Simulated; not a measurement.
**RPA@PBE/STO-3G run of N2H4 (hydrazine)**

What is the electronic atomisation energy of N2H4 (hydrazine) at RPA@PBE/STO-3G? 

The calculation is run with an electronic-structure code.

30 further runs of the same task are left out: 30 set aside as unsound or not needed.

### Step 1. Starting point

The species is N2H4 (6 atoms), meant as a singlet with charge 0. SMILES: `NN`. Geometry: relaxed at PBE0-D4/def2-TZVP. This is one conformer, not always the lowest.

Bond lengths: N1–N2 1.415 Å, N1–H3 1.014 Å, N1–H4 1.011 Å, N2–H5 1.014 Å, N2–H6 1.011 Å. Angles: N1–N2–H5 112.7°, N1–N2–H6 108.2°, N2–N1–H3 112.7°, N2–N1–H4 108.2°, H5–N2–H6 108.3°, H3–N1–H4 108.3°.

### Step 2. The energy at RPA@PBE/STO-3G

The input, run.yaml:

```yaml
crystal:
  periodic: [false, false, false]
  atoms:
    - symbol: "N"
      position_ang: [-0.135100, -0.701700, 0.195900]
    - symbol: "N"
      position_ang: [0.447300, 0.583800, 0.089900]
    - symbol: H
      position_ang: [-1.076200, -0.737600, -0.180500]
    - symbol: H
      position_ang: [0.438700, -1.352200, -0.322700]
    - symbol: H
      position_ang: [0.103900, 1.104700, -0.709700]
    - symbol: H
      position_ang: [0.221500, 1.102900, 0.927100]
basis:
  gaussian:
    orbitals: STO-3G
hamiltonian:
  xc: pbe
correlation:
  method: rpa
  frozen_orbitals: {H: 0, "N": 1}
accuracy: high
```

Launch:

```
$ dft run run.yaml --threads 1 --pin off --max-ram 2610MiB --events-out events.jsonl --progress --plain --runs-dir runs
```

What it wrote:

```text
Warning: RAYON_NUM_THREADS=1 ignored (pool sized by the plan → 1); use --threads N
Functional definition: PBE
  name "PBE"
  parameter kappa = 0.804
  parameter beta = 0.06672455060314922
  exchange = pbe_x(kappa = kappa, mu = beta*pi^2/3)
  correlation = pbe_c(beta = beta)
231 factors; integrals over basis functions are off by at most 1.3e-8 eV
mean field evaluation 1: about -2999.0071 eV, gradient 1.1e1 eV
mean field evaluation 2: about -2998.9602 eV, gradient 1.1e1 eV
mean field evaluation 4: about -2999.4334 eV, gradient 6.6e-1 eV
mean field evaluation 8: about -2999.4346 eV, gradient 5.4e-4 eV
mean field evaluation 16: about -2999.4346 eV, gradient 4.6e-8 eV
mean field -2999.43455620 eV, -110.2271868507 hartree, gradient 4.6e-8 eV, S^2 0.000000; 0 other end points of the search recorded, 0 dependent functions left out
2 core orbitals not correlated: weight in the atoms' cores, before any rotation towards them, 1.000 or more for the frozen orbitals, at most 0.000 for the correlated occupied ones
reference -2986.17308731 eV, -109.7398368579 hartree; 7, 7 occupied and 5, 5 virtual orbitals, 231 factors
Total energy: -2991.28916606 eV, -109.9278492839 hartree
```

It took 0.62 s on 1 thread of Intel Xeon 6975P-C (Granite Rapids), shared host.

### Step 3. The H atom at the same level

The input, job.yaml:

```yaml
crystal:
  periodic: [false, false, false]
  atoms:
    - symbol: H
      position_ang: [0.000000, 0.000000, 0.000000]
basis:
  gaussian:
    orbitals: STO-3G
magnetization:
  spin_polarized: true
  initial_magnetization: 1
hamiltonian:
  xc: pbe
correlation:
  method: rpa
  frozen_orbitals: {H: 0}
accuracy: high
```

Run the same way, it converges to -0.46658 Eh (log not shown).

### Step 4. The N atom, same level

The input, in.yaml:

```yaml
crystal:
  periodic: [false, false, false]
  atoms:
    - symbol: "N"
      position_ang: [0.000000, 0.000000, 0.000000]
basis:
  gaussian: {orbitals: STO-3G}
magnetization: {spin_polarized: true, initial_magnetization: 3}
hamiltonian: {xc: pbe}
correlation: {method: rpa, frozen_orbitals: {"N": 1}}
accuracy: high
```

Run the same way, it converges to -53.74680 Eh (log not shown).

### Step 5. Summary of results

At RPA@PBE/STO-3G, 2 core orbitals frozen:

```
                                  quantity          value
                    molecule: total energy  -109.92785 Eh
molecule: RPA correlation energy (valence)     -188.0 mEh
                      H atom: total energy    -0.46658 Eh
            H atom: RPA correlation energy        0.0 mEh
 H atom: ⟨S²⟩ of the reference determinant          0.750
                      N atom: total energy   -53.74680 Eh
  N atom: RPA correlation energy (valence)      -27.8 mEh
 N atom: ⟨S²⟩ of the reference determinant          3.750
             electronic atomisation energy      15.454 eV
```

What this shows: Taking the molecule apart into free atoms costs 15.45 eV (1491 kJ/mol), before zero-point energy and without spin-orbit coupling. In a minimal basis such a difference can be off by several eV, whatever the method.
